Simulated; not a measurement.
# RbCu: from a guess to a relaxed structure

Aim: relax a trial structure of RbCu and see where it ends.

Method: DFT PBE, scalar-relativistic, plane waves, PAW.

1 further run of the same task is left out (it didn't finish).

## (1) The system as given

Symmetry: P-6m2, No. 187, hexagonal system. The conventional cell has a = 4.366 Å, b = 4.366 Å, c = 6.089 Å, α = 90.00°, β = 90.00°, γ = 120.00°. Around Rb (site symmetry -6m2) lie 6 Cu at 3.95 Å and 6 Rb at 4.37 Å. Cu (site symmetry -6m2) has 6 Rb at 3.95 Å and 6 Cu at 4.37 Å as nearest neighbours.

Structure file:

```xyz
2
Lattice="4.3660 0.0000 0.0000 -2.1830 3.7811 0.0000 0.0000 0.0000 6.0889" Properties=species:S:1:pos:R:3 pbc="T T T"
Rb    0.0000    0.0000    0.0000
Cu    0.0000    2.5207    3.0444
```

The cell is invented: close-packed layers stacked AB|A (P-6m2, No. 187). Lengths come from tabulated atomic sizes and are only a guess.

## (2) A first look at the guess

input.yaml

```yaml
crystal:
  lattice:
    - [4.36599067, 0.0, 0.0]
    - [-2.18299534, 3.78105884, 0.0]
    - [0.0, 0.0, 6.08885332]
  atoms:
    - { symbol: Rb, position: [0.0, 0.0, 0.0] }
    - { symbol: Cu, position: [0.33333333, 0.66666667, 0.5] }
basis:
  ecutwfc: 420
kpoints:
  mp_grid: { grid: [6, 6, 4] }
hamiltonian:
  xc: pbe
scf:
  occupations: { method: gaussian, width: 0.1 }
  lower_state_search: "off"
output:
  forces: true
  stress: true
  eigenvalues: true
```

Run with:

```
dft run input.yaml --threads 1 --pin off --max-ram 2048MiB --backend cpu --events-out ev --progress --plain --runs-dir out
```

Output, cut to the lines that bear on the results:

```text
Warning: RAYON_NUM_THREADS=1 ignored (pool sized by the plan → 1); use --threads N
[...]
Pseudopotentials: kind: paw
Pseudopotential: Rb, paw, valence charge 9, recommended cutoff 420 eV (normal), Rb.paw
Pseudopotential: Cu, paw, valence charge 19, recommended cutoff 420 eV (normal), Cu.paw
Functional definition: PBE
[...]
Crystal: 2 atoms, lattice volume = 100.515 Å³
Basis set: ecut = 420 eV, 1983 PW (Γ), exchange–correlation on 60×60×90 points (8 copies of the dense FFT grid, shifted against one another)
Bands: 18, of which v1, the nominal top of the filled ones, is band 14 counted from 1 (13 counted from 0)
Symmetry: 12 space group operations
Space group: P-6m2 (ITA 187), of the structure as read, at distance tolerance 4.6e-5 Å
k-points: 21 of 144 (time reversal used)
[...]
SCF iter   1: F=—  HF=-9890.928945 eV  |F-HF|=—  |Δ(HF+E_count)|=         —  Δρ=4.29e-3  dr2=2.64e-2  ethr=1.77e-3  ⟨swp⟩=6.1  Hψ=1984  notcnv=0
[...]
SCF iter   7: F=-9890.926252 eV  HF=-9890.926252 eV  |F-HF|=1.33e-9  |Δ(HF+E_count)|=   9.41e-9  Δρ=1.34e-6  dr2=2.22e-9  ethr=2.35e-10  ⟨swp⟩=3.0  Hψ=1362  notcnv=0
[...]
SCF converged after 7 iterations
Free energy (F): -9890.926252 eV
[...]
E sigma→0 (E₀):  -9890.924418 eV
Entropy (-TS):   -0.003667 eV (-1.834 meV/atom)
Fermi energy:    2.658808 eV
[...]
--- Forces (eV/Å), atoms counted from 1 ---
  atom   1  Rb     0.00000000     0.00000000     0.00000000
  atom   2  Cu     0.00000000     0.00000000     0.00000000
[...]
--- Stress (GPa, compression-positive) ---
        0.182306      -0.000000       0.000000
       -0.000000       0.182306       0.000000
        0.000000       0.000000      -4.412399
  P = ⅓ Tr σ = -1.3493 GPa (-13.493 kbar)
--- Band table (eV; the first three rows and the last of 21) ---
  k-point 0: bands = ["-107.8187", "-65.3002", "-65.1927", "-65.1927", "-25.5270", "-9.5364", "-9.5364", "-9.5042", "0.2133", "1.7566", "1.9157", "1.9157", "1.9697", "1.9697", "4.2988", "4.9937", "7.3667", "7.3667"]
[...]
```

Wall time 3.6 s (1 thread of Arm Neoverse V2, shared host); peak memory 0.34 GiB.

Read-out: pressure -1.3 GPa, largest force 0.00 eV/Å, gap on this mesh none (metal). The coarse relaxation is skipped.

## (3) Final relaxation

Changes to input.yaml since step 2:

```diff
@@ -11,3 +11,3 @@
 kpoints:
-  mp_grid: { grid: [6, 6, 4] }
+  mp_grid: { grid: [12, 12, 10] }
 hamiltonian:
@@ -16,3 +16,2 @@
   occupations: { method: gaussian, width: 0.1 }
-  lower_state_search: "off"
 output:
@@ -21 +20,6 @@
   eigenvalues: true
+relax:
+  adjacent_minimum: "off"
+  f_tol: 0.01
+  max_steps: 80
+  cell: { stress_tol: 0.05 }
```

Run with:

```
dft run input.yaml --threads 1 --pin off --max-ram 2048MiB --backend cpu --events-out ev --progress --plain --runs-dir out
```

Output:

```text
Warning: RAYON_NUM_THREADS=1 ignored (pool sized by the plan → 1); use --threads N
Engine: dft, aarch64-unknown-linux-gnu
[... 4 set-up lines as earlier in the session ...]
  parameter kappa = 0.804
  parameter beta = 0.06672455060314922
  exchange = pbe_x(kappa = kappa, mu = beta*pi^2/3)
  correlation = pbe_c(beta = beta)
Crystal: 2 atoms, lattice volume = 100.515 Å³
Basis set: ecut = 420 eV, 1983 PW (Γ), exchange–correlation on 60×60×90 points (8 copies of the dense FFT grid, shifted against one another)
Bands: 18, of which v1, the nominal top of the filled ones, is band 14 counted from 1 (13 counted from 0)
[... 2 set-up lines as earlier in the session ...]
k-points: 114 of 1440 (time reversal used)
Non-local potential: Rb, projectors of the file, l = 0: 3, l = 1: 2, l = 2: 2
Non-local potential: Cu, projectors of the file, l = 0: 3, l = 1: 2, l = 2: 3, l = 3: 1
PAW form: soft (Blöchl's): semilocal exchange-correlation on the pseudo side does not see the compensation charge
PAW one-centre angular grid: Rb, 110 points (default); XC on 64 Gauss nodes
PAW one-centre angular grid: Cu, 590 points (default); XC on 64 Gauss nodes
Initial density: superposition of atomic densities (neutral atoms: chi_scale 0, normalization atom), corrected by the library's trained network
Initial wavefunctions: pseudopotential atomic-orbital guess
Functional: x = pbe(κ = 0.804, μ = 0.2195149727645171), c = pbe(β = 0.06672455060314922)
SCF iter   1: F=—  HF=-9890.924339 eV  |F-HF|=—  |Δ(HF+E_count)|=         —  Δρ=4.42e-3  dr2=3.62e-2  ethr=1.77e-3  ⟨swp⟩=6.2  Hψ=10952  notcnv=0
preconditioner: auto → LDOS  [metal: Δε(μ)=0.058 eV  Ē_g=7.669 eV  σ=0.100 eV  W_gap=0.29  n_scr=22 (ndim 8)  ℏωp=15.7 eV  f_vac=0.095  D(μ)=1.08/eV (n_scr^D=2)  β→1.0]
SCF iter   2: F=—  HF=-9890.933076 eV  |F-HF|=—  |Δ(HF+E_count)|=   8.74e-3  Δρ=1.19e-2  dr2=8.76e-2  ethr=1.29e-4  ⟨swp⟩=2.0  Hψ=4095  notcnv=0
SCF iter   3: F=—  HF=-9890.924721 eV  |F-HF|=—  |Δ(HF+E_count)|=   8.35e-3  Δρ=6.46e-3  dr2=2.59e-2  ethr=1.29e-4  ⟨swp⟩=2.0  Hψ=4079  notcnv=0
SCF iter   4: F=—  HF=-9890.919545 eV  |F-HF|=—  |Δ(HF+E_count)|=   5.18e-3  Δρ=1.55e-3  dr2=1.62e-3  ethr=9.25e-5  ⟨swp⟩=2.0  Hψ=3449  notcnv=0
SCF iter   5: F=—  HF=-9890.919291 eV  |F-HF|=—  |Δ(HF+E_count)|=   2.53e-4  Δρ=3.22e-4  dr2=7.34e-5  ethr=5.80e-6  ⟨swp⟩=2.0  Hψ=2641  notcnv=0
SCF iter   6: F=—  HF=-9890.919273 eV  |F-HF|=—  |Δ(HF+E_count)|=   1.84e-5  Δρ=7.33e-6  dr2=7.71e-8  ethr=3.57e-10  ⟨swp⟩=6.9  Hψ=12941  notcnv=0
SCF iter   7: F=-9890.919273 eV  HF=-9890.919273 eV  |F-HF|=2.51e-9  |Δ(HF+E_count)|=   9.62e-8  Δρ=1.68e-6  dr2=3.64e-9  ethr=2.76e-10  ⟨swp⟩=3.0  Hψ=7571  notcnv=0
SCF 1 converged in 7 iterations: F = -9890.919273 eV  dr2 = 3.64e-9
relax step   1: F+E_penalty+E_count = -9890.91927294 eV  Δ(F+E_penalty+E_count) = +0.000e0 eV  max|allowed force component| = 2.544e-17 eV/Å  Δτ_max = 0.0000 Å  P = -1.324 GPa  Ω = 100.515 Å³  (7 SCF iters, dr2 threshold 1.00e-7 eV, accepted)
Crystal: 2 atoms, lattice volume = 97.159 Å³
Basis set: ecut = 420 eV, 1885 PW (Γ), exchange–correlation on 60×60×90 points (8 copies of the dense FFT grid, shifted against one another)
Initial density: handed on by an earlier stage of this run
Initial wavefunctions: those handed on with the density
iter 1 solved again at ethr=3.98e-5 eV; its pass at ethr=3.10e-3 eV (dr2=1.12e-2 eV) is discarded
SCF iter   1: F=—  HF=-9891.058132 eV  |F-HF|=—  |Δ(HF+E_count)|=         —  Δρ=3.99e-3  dr2=1.13e-2  ethr=3.98e-5  ⟨swp⟩=2.0  Hψ=14962  notcnv=0
preconditioner: auto → LDOS  [metal: Δε(μ)=0.005 eV  Ē_g=7.613 eV  σ=0.100 eV  W_gap=0.03  n_scr=22 (ndim 8)  ℏωp=16.0 eV  f_vac=0.108  D(μ)=0.95/eV (n_scr^D=2)  β→1.0]
SCF iter   2: F=—  HF=-9891.065991 eV  |F-HF|=—  |Δ(HF+E_count)|=   7.86e-3  Δρ=9.02e-3  dr2=4.80e-2  ethr=3.98e-5  ⟨swp⟩=2.1  Hψ=4057  notcnv=0  recentre
SCF iter   3: F=—  HF=-9891.056901 eV  |F-HF|=—  |Δ(HF+E_count)|=   9.09e-3  Δρ=1.49e-3  dr2=1.51e-3  ethr=3.98e-5  ⟨swp⟩=2.0  Hψ=4655  notcnv=0
SCF iter   4: F=—  HF=-9891.056774 eV  |F-HF|=—  |Δ(HF+E_count)|=   1.27e-4  Δρ=2.71e-4  dr2=6.22e-5  ethr=5.39e-6  ⟨swp⟩=2.0  Hψ=2846  notcnv=0
SCF iter   5: F=—  HF=-9891.056796 eV  |F-HF|=—  |Δ(HF+E_count)|=   2.18e-5  Δρ=7.88e-5  dr2=6.62e-6  ethr=2.22e-7  ⟨swp⟩=2.3  Hψ=2730  notcnv=0
SCF iter   6: F=—  HF=-9891.056794 eV  |F-HF|=—  |Δ(HF+E_count)|=   1.55e-6  Δρ=2.72e-5  dr2=3.07e-7  ethr=2.36e-8  ⟨swp⟩=2.0  Hψ=2742  notcnv=0
SCF iter   7: F=-9891.056794 eV  HF=-9891.056794 eV  |F-HF|=3.61e-9  |Δ(HF+E_count)|=   3.06e-7  Δρ=3.23e-6  dr2=7.05e-9  ethr=7.14e-10  ⟨swp⟩=6.9  Hψ=10484  notcnv=0
SCF 2 converged in 7 iterations: F = -9891.056794 eV  dr2 = 7.05e-9
relax step   2: F+E_penalty+E_count = -9891.05679450 eV  Δ(F+E_penalty+E_count) = -1.375e-1 eV  max|allowed force component| = 1.619e-17 eV/Å  Δτ_max = 0.0000 Å  P = -1.139 GPa  Ω = 97.159 Å³  energy of the carried Pulay correction = +2.680e-4 eV  (7 SCF iters, dr2 threshold 2.00e-7 eV, accepted)
Crystal: 2 atoms, lattice volume = 93.261 Å³
Basis set: ecut = 420 eV, 1849 PW (Γ), exchange–correlation on 60×60×90 points (8 copies of the dense FFT grid, shifted against one another)
iter 1 solved again at ethr=6.28e-5 eV; its pass at ethr=3.10e-3 eV (dr2=1.76e-2 eV) is discarded
SCF iter   1: F=—  HF=-9891.182417 eV  |F-HF|=—  |Δ(HF+E_count)|=         —  Δρ=4.90e-3  dr2=1.77e-2  ethr=6.28e-5  ⟨swp⟩=1.0  Hψ=15272  notcnv=0
preconditioner: auto → Kerker (q_TF=auto, 2.233 Å⁻¹)  [metal: Δε(μ)=0.055 eV  Ē_g=7.651 eV  σ=0.100 eV  W_gap=0.30  n_scr=20 (ndim 8)  ℏωp=16.3 eV  f_vac=0.116  D(μ)=0.43/eV (n_scr^D=0)]
SCF iter   2: F=—  HF=-9891.182405 eV  |F-HF|=—  |Δ(HF+E_count)|=   1.13e-5  Δρ=4.33e-3  dr2=9.12e-3  ethr=6.28e-5  ⟨swp⟩=3.0  Hψ=4300  notcnv=0
preconditioner: auto → Resta (q_TF=auto, 2.233 Å⁻¹)  ε∞=5.4  [insulator: Δε(μ)=0.108 eV  Ē_g=7.752 eV  σ=0.100 eV  W_gap=0.55  n_scr=20 (ndim 8)  ℏωp=16.3 eV  f_vac=0.117  D(μ)=0.32/eV (n_scr^D=0)  ε∞_Penn≈5.4]
SCF iter   3: F=—  HF=-9891.179865 eV  |F-HF|=—  |Δ(HF+E_count)|=   2.54e-3  Δρ=8.54e-4  dr2=6.92e-4  ethr=3.26e-5  ⟨swp⟩=2.2  Hψ=3457  notcnv=0
SCF iter   4: F=—  HF=-9891.179921 eV  |F-HF|=—  |Δ(HF+E_count)|=   5.65e-5  Δρ=3.84e-4  dr2=1.30e-4  ethr=2.47e-6  ⟨swp⟩=2.0  Hψ=2882  notcnv=0
SCF iter   5: F=—  HF=-9891.180000 eV  |F-HF|=—  |Δ(HF+E_count)|=   7.87e-5  Δρ=1.34e-4  dr2=2.39e-5  ethr=4.64e-7  ⟨swp⟩=2.0  Hψ=2814  notcnv=0
SCF iter   6: F=—  HF=-9891.180020 eV  |F-HF|=—  |Δ(HF+E_count)|=   1.96e-5  Δρ=6.04e-5  dr2=2.57e-6  ethr=8.54e-8  ⟨swp⟩=2.1  Hψ=3111  notcnv=0
SCF iter   7: F=-9891.180021 eV  HF=-9891.180021 eV  |F-HF|=9.07e-8  |Δ(HF+E_count)|=   1.67e-6  Δρ=1.66e-5  dr2=1.89e-7  ethr=7.14e-10  ⟨swp⟩=6.5  Hψ=13488  notcnv=0
SCF 3 converged in 7 iterations: F = -9891.180021 eV  dr2 = 1.89e-7
relax step   3: F+E_penalty+E_count = -9891.18002132 eV  Δ(F+E_penalty+E_count) = -1.232e-1 eV  max|allowed force component| = 1.966e-17 eV/Å  Δτ_max = 0.0000 Å  P = -0.864 GPa  Ω = 93.261 Å³  energy of the carried Pulay correction = +5.871e-4 eV  (7 SCF iters, dr2 threshold 2.00e-7 eV, accepted)
[... from here on, the SCF cycles and remarks between the steps are left out ...]
relax step   4: F+E_penalty+E_count = -9891.28512281 eV  Δ(F+E_penalty+E_count) = -1.051e-1 eV  max|allowed force component| = 3.701e-17 eV/Å  Δτ_max = 0.0000 Å  P = -0.555 GPa  Ω = 90.786 Å³  energy of the carried Pulay correction = +8.028e-4 eV  (7 SCF iters, dr2 threshold 2.00e-7 eV, accepted)
relax step   5: F+E_penalty+E_count = -9891.36231525 eV  Δ(F+E_penalty+E_count) = -7.719e-2 eV  max|allowed force component| = 2.371e-17 eV/Å  Δτ_max = 0.0000 Å  P = -0.312 GPa  Ω = 90.146 Å³  energy of the carried Pulay correction = +8.732e-4 eV  (7 SCF iters, dr2 threshold 2.00e-7 eV, accepted)
relax step   6: F+E_penalty+E_count = -9891.40206065 eV  Δ(F+E_penalty+E_count) = -3.975e-2 eV  max|allowed force component| = 2.776e-17 eV/Å  Δτ_max = 0.0000 Å  P = -0.163 GPa  Ω = 89.925 Å³  energy of the carried Pulay correction = +9.101e-4 eV  (7 SCF iters, dr2 threshold 2.00e-7 eV, accepted)
relax step   7: F+E_penalty+E_count = -9891.40691218 eV  Δ(F+E_penalty+E_count) = -4.852e-3 eV  max|allowed force component| = 5.609e-17 eV/Å  Δτ_max = 0.0000 Å  P = -0.068 GPa  Ω = 88.974 Å³  energy of the carried Pulay correction = +9.975e-4 eV  (7 SCF iters, dr2 threshold 2.00e-7 eV, accepted)
relax step   8: F+E_penalty+E_count = -9891.40707878 eV  Δ(F+E_penalty+E_count) = -1.666e-4 eV  max|allowed force component| = 8.471e-17 eV/Å  Δτ_max = 0.0000 Å  P = -0.030 GPa  Ω = 88.571 Å³  energy of the carried Pulay correction = +1.031e-3 eV  (7 SCF iters, dr2 threshold 1.50e-8 eV, accepted)
relax step   9: F+E_penalty+E_count = -9891.40910212 eV  Δ(F+E_penalty+E_count) = -2.023e-3 eV  max|allowed force component| = 2.313e-18 eV/Å  Δτ_max = 0.0000 Å  P = +0.047 GPa  Ω = 88.571 Å³  stress off target by 8.60e-2 GPa  SCF on the basis re-selected at this cell (its energy is not comparable with the rows above)  (10 SCF iters)
relax step  10: F+E_penalty+E_count = -9891.40942471 eV  Δ(F+E_penalty+E_count) = -3.226e-4 eV  max|allowed force component| = 2.833e-17 eV/Å  Δτ_max = 0.0000 Å  P = +0.020 GPa  Ω = 89.052 Å³  energy of the carried Pulay correction = -3.870e-5 eV  (7 SCF iters, dr2 threshold 1.85e-8 eV, accepted)
relax step  11: F+E_penalty+E_count = -9891.40943630 eV  Δ(F+E_penalty+E_count) = -1.159e-5 eV  max|allowed force component| = 6.570e-17 eV/Å  Δτ_max = 0.0000 Å  P = +0.000 GPa  Ω = 89.341 Å³  energy of the carried Pulay correction = -6.198e-5 eV  (9 SCF iters, accepted)
iter 1 solved again at ethr=8.49e-8 eV; its pass at ethr=3.10e-3 eV (dr2=2.38e-5 eV) is discarded
SCF iter   1: F=—  HF=-9891.407499 eV  |F-HF|=—  |Δ(HF+E_count)|=         —  Δρ=1.67e-4  dr2=1.49e-6  ethr=8.49e-8  ⟨swp⟩=4.2  Hψ=17440  notcnv=0
preconditioner: auto → Resta (q_TF=auto, 2.249 Å⁻¹)  ε∞=5.5  [insulator: Δε(μ)=0.851 eV  Ē_g=7.836 eV  σ=0.100 eV  W_gap=1.00  n_scr=20 (ndim 8)  ℏωp=16.7 eV  f_vac=0.176  D(μ)=0.00/eV (n_scr^D=0)  ε∞_Penn≈5.5]
SCF iter   2: F=—  HF=-9891.408979 eV  |F-HF|=—  |Δ(HF+E_count)|=   1.48e-3  Δρ=8.93e-5  dr2=6.23e-7  ethr=5.32e-9  ⟨swp⟩=2.2  Hψ=3094  notcnv=0
SCF iter   3: F=—  HF=-9891.409290 eV  |F-HF|=—  |Δ(HF+E_count)|=   3.11e-4  Δρ=5.56e-5  dr2=1.97e-7  ethr=2.22e-9  ⟨swp⟩=2.3  Hψ=3146  notcnv=0
SCF iter   4: F=—  HF=-9891.409434 eV  |F-HF|=—  |Δ(HF+E_count)|=   1.44e-4  Δρ=2.91e-5  dr2=3.35e-8  ethr=7.02e-10  ⟨swp⟩=2.0  Hψ=3015  notcnv=0
SCF iter   5: F=—  HF=-9891.409487 eV  |F-HF|=—  |Δ(HF+E_count)|=   5.25e-5  Δρ=1.09e-5  dr2=1.04e-8  ethr=1.20e-10  ⟨swp⟩=2.0  Hψ=2967  notcnv=0
SCF iter   6: F=—  HF=-9891.409494 eV  |F-HF|=—  |Δ(HF+E_count)|=   7.55e-6  Δρ=1.95e-6  dr2=9.83e-10  ethr=3.71e-11  ⟨swp⟩=2.0  Hψ=3029  notcnv=0
SCF iter   7: F=—  HF=-9891.409495 eV  |F-HF|=—  |Δ(HF+E_count)|=   2.53e-7  Δρ=3.24e-7  dr2=1.82e-10  ethr=3.51e-12  ⟨swp⟩=2.1  Hψ=2965  notcnv=0
SCF iter   8: F=-9891.409495 eV  HF=-9891.409495 eV  |F-HF|=1.46e-11  |Δ(HF+E_count)|=   2.37e-9  Δρ=4.65e-8  dr2=6.61e-12  ethr=1.00e-12  ⟨swp⟩=5.0  Hψ=10540  notcnv=0
SCF 12 converged in 8 iterations: F = -9891.409495 eV  dr2 = 6.61e-12
relax step  12: F+E_penalty+E_count = -9891.40949470 eV  Δ(F+E_penalty+E_count) = -5.840e-5 eV  max|allowed force component| = 6.397e-17 eV/Å  Δτ_max = 0.0000 Å  P = -0.000 GPa  Ω = 89.341 Å³  stress off target by 7.60e-4 GPa  SCF on the basis re-selected at this cell (its energy is not comparable with the rows above)  (8 SCF iters)
basis re-selected at this cell: Δ(F+E_penalty+E_count) = -5.840e-5 eV, ΔP = -0.001 GPa vs the last step (what re-selecting the basis moved, of the pressure what is left beyond the Pulay correction that the steps carried, after the strain that the cell walked since its last selection, with what the two solves' SCF thresholds leave and, on support functions, any second-order correction that the steps lacked; it is no measure of the basis error at this ecutwfc). This SCF's stress stands 7.60e-4 GPa from its target on what of the cell is left free (relax.cell.stress_tol is 5.00e-2 GPa) and its largest allowed force component is 6.40e-17 eV/Å (relax.f_tol is 1.00e-2 eV/Å): within both
SCF converged after 8 iterations
Free energy (F): -9891.409495 eV
Harris-Foulkes:  -9891.409495 eV  (|F-HF|=1.46e-11)
Internal energy: -9891.409495 eV  (E = F + TS)
E sigma→0 (E₀):  -9891.409495 eV
Fermi energy:    3.216508 eV
--- Per-component energies (eV) ---
  E_band       = -675.903475
  E_kinetic    = 493.576319
  E_local      = -7073.994509  (includes V_loc(G=0)·N_el)
  E_nonlocal   = 571.913854
  E_hartree    = 3043.027003
  E_xc         = -216.919939
  E_vxc        = -247.942039  (∫ρ·V_xc dr)
  E_paw        = -4289.796704  (= ΣΔE_a)
  E_vpaw       = -505.511520  (= ΣTr[D̂ρ^β])
  E_aug_tail   = 0.000292  (compensation charges beyond the density's cutoff)
  E_ewald      = -2419.215811
  E_smearing   = -0.000000  (= −TS)
  E_closure    = -0.000000  (closes the sum)
  Σ components = -9891.409495   (vs F -9891.409495, Δ=0.00e0)
--- Forces (eV/Å), atoms counted from 1 ---
  atom   1  Rb    -0.00000000     0.00000000     0.00000000
  atom   2  Cu    -0.00000000     0.00000000     0.00000000
  max |Σ_I F_I| component: 1.31e-16 eV/Å
--- Stress (GPa, compression-positive) ---
       -0.000760       0.000000       0.000000
       -0.000000      -0.000760      -0.000000
        0.000000      -0.000000       0.000479
  P = ⅓ Tr σ = -0.0003 GPa (-0.003 kbar)
--- Band table (eV; the first three rows and the last of 114) ---
  k-point 0: bands = ["-107.4751", "-64.8903", "-64.8760", "-64.8760", "-24.1747", "-8.2421", "-8.2421", "-8.1917", "0.6048", "2.1109", "2.2423", "2.2423", "2.2584", "2.2584", "7.0318", "7.0318", "7.1749", "8.5747"]
  k-point 1: bands = ["-107.4751", "-64.8903", "-64.8760", "-64.8760", "-24.1739", "-8.2402", "-8.2402", "-8.2127", "0.7000", "2.1231", "2.2335", "2.2335", "2.2594", "2.2594", "6.8115", "7.1001", "7.1001", "8.6055"]
  k-point 2: bands = ["-107.4751", "-64.8903", "-64.8760", "-64.8760", "-24.1717", "-8.2669", "-8.2350", "-8.2350", "0.9749", "2.1568", "2.2181", "2.2181", "2.2544", "2.2544", "5.9524", "7.2956", "7.2956", "8.9656"]
  k-point 113: bands = ["-107.4752", "-64.8903", "-64.8760", "-64.8760", "-24.1606", "-8.3677", "-8.3047", "-8.2981", "2.1818", "2.2207", "2.2564", "2.2786", "2.3042", "2.7848", "4.9848", "5.3927", "6.5696", "7.4331"]
--- Relaxed structure (10 steps of the walk, 10 accepted, 2 SCFs on fresh bases) ---
  F+E_penalty+E_count = -9891.40949470 eV   max|allowed force component| = 6.397e-17 eV/Å   (the final SCF, on the basis selected at the relaxed cell)
  cell:  # Å, volume = 89.3413 Å³
    - [4.84294225140912, 3.2021071258835e-9, 0.0]
    - [-2.421471128477666, 4.194111017180247, 0.0]
    - [0.0, 0.0, 4.398483905128622]
  atoms:
    - { symbol: Rb, position: [-1.850371700815422e-17, 1.850371700815423e-17, 0.0] }
    - { symbol: Cu, position: [0.33333333333333326, 0.6666666666666666, 0.49999999999999994] }
```

Wall time 4.3 min (1 thread of Arm Neoverse V2, shared host); peak memory 0.52 GiB.

Relaxation path:

```csv
step,energy from step 1 (eV/cell),largest force component (eV/Å),pressure (GPa),volume (Å³)
1,0.0000,0.0000,-1.32,100.52
2,-0.1375,0.0000,-1.14,97.16
3,-0.2607,0.0000,-0.86,93.26
4,-0.3659,0.0000,-0.55,90.79
5,-0.4430,0.0000,-0.31,90.15
6,-0.4828,0.0000,-0.16,89.93
7,-0.4876,0.0000,-0.07,88.97
8,-0.4878,0.0000,-0.03,88.57
9,-0.4898,0.0000,0.05,88.57
10,-0.4902,0.0000,0.02,89.05
11,-0.4902,0.0000,0.00,89.34
12,-0.4902,0.0000,0.00,89.34
```

Step 1 is the start. Steps 9, 12 each repeat the geometry before them on a plane-wave basis chosen anew, so the energy can jump there without any move.

|  | before | after | change |
| --- | --- | --- | --- |
| a (Å) | 4.366 | 4.843 | +10.9 % |
| b (Å) | 4.366 | 4.843 | +10.9 % |
| c (Å) | 6.089 | 4.398 | -27.8 % |
| volume (Å³/atom) | 50.26 | 44.67 | -11.1 % |
| shortest distance (Å) | 3.953 | 3.557 | -10.0 % |
| space group (0.01 Å) | P-6m2 | P-6m2 | same |

The run keeps the 12 symmetry operations of the start, so it could not have lowered the symmetry.

(Continued in part 2 of 2.)
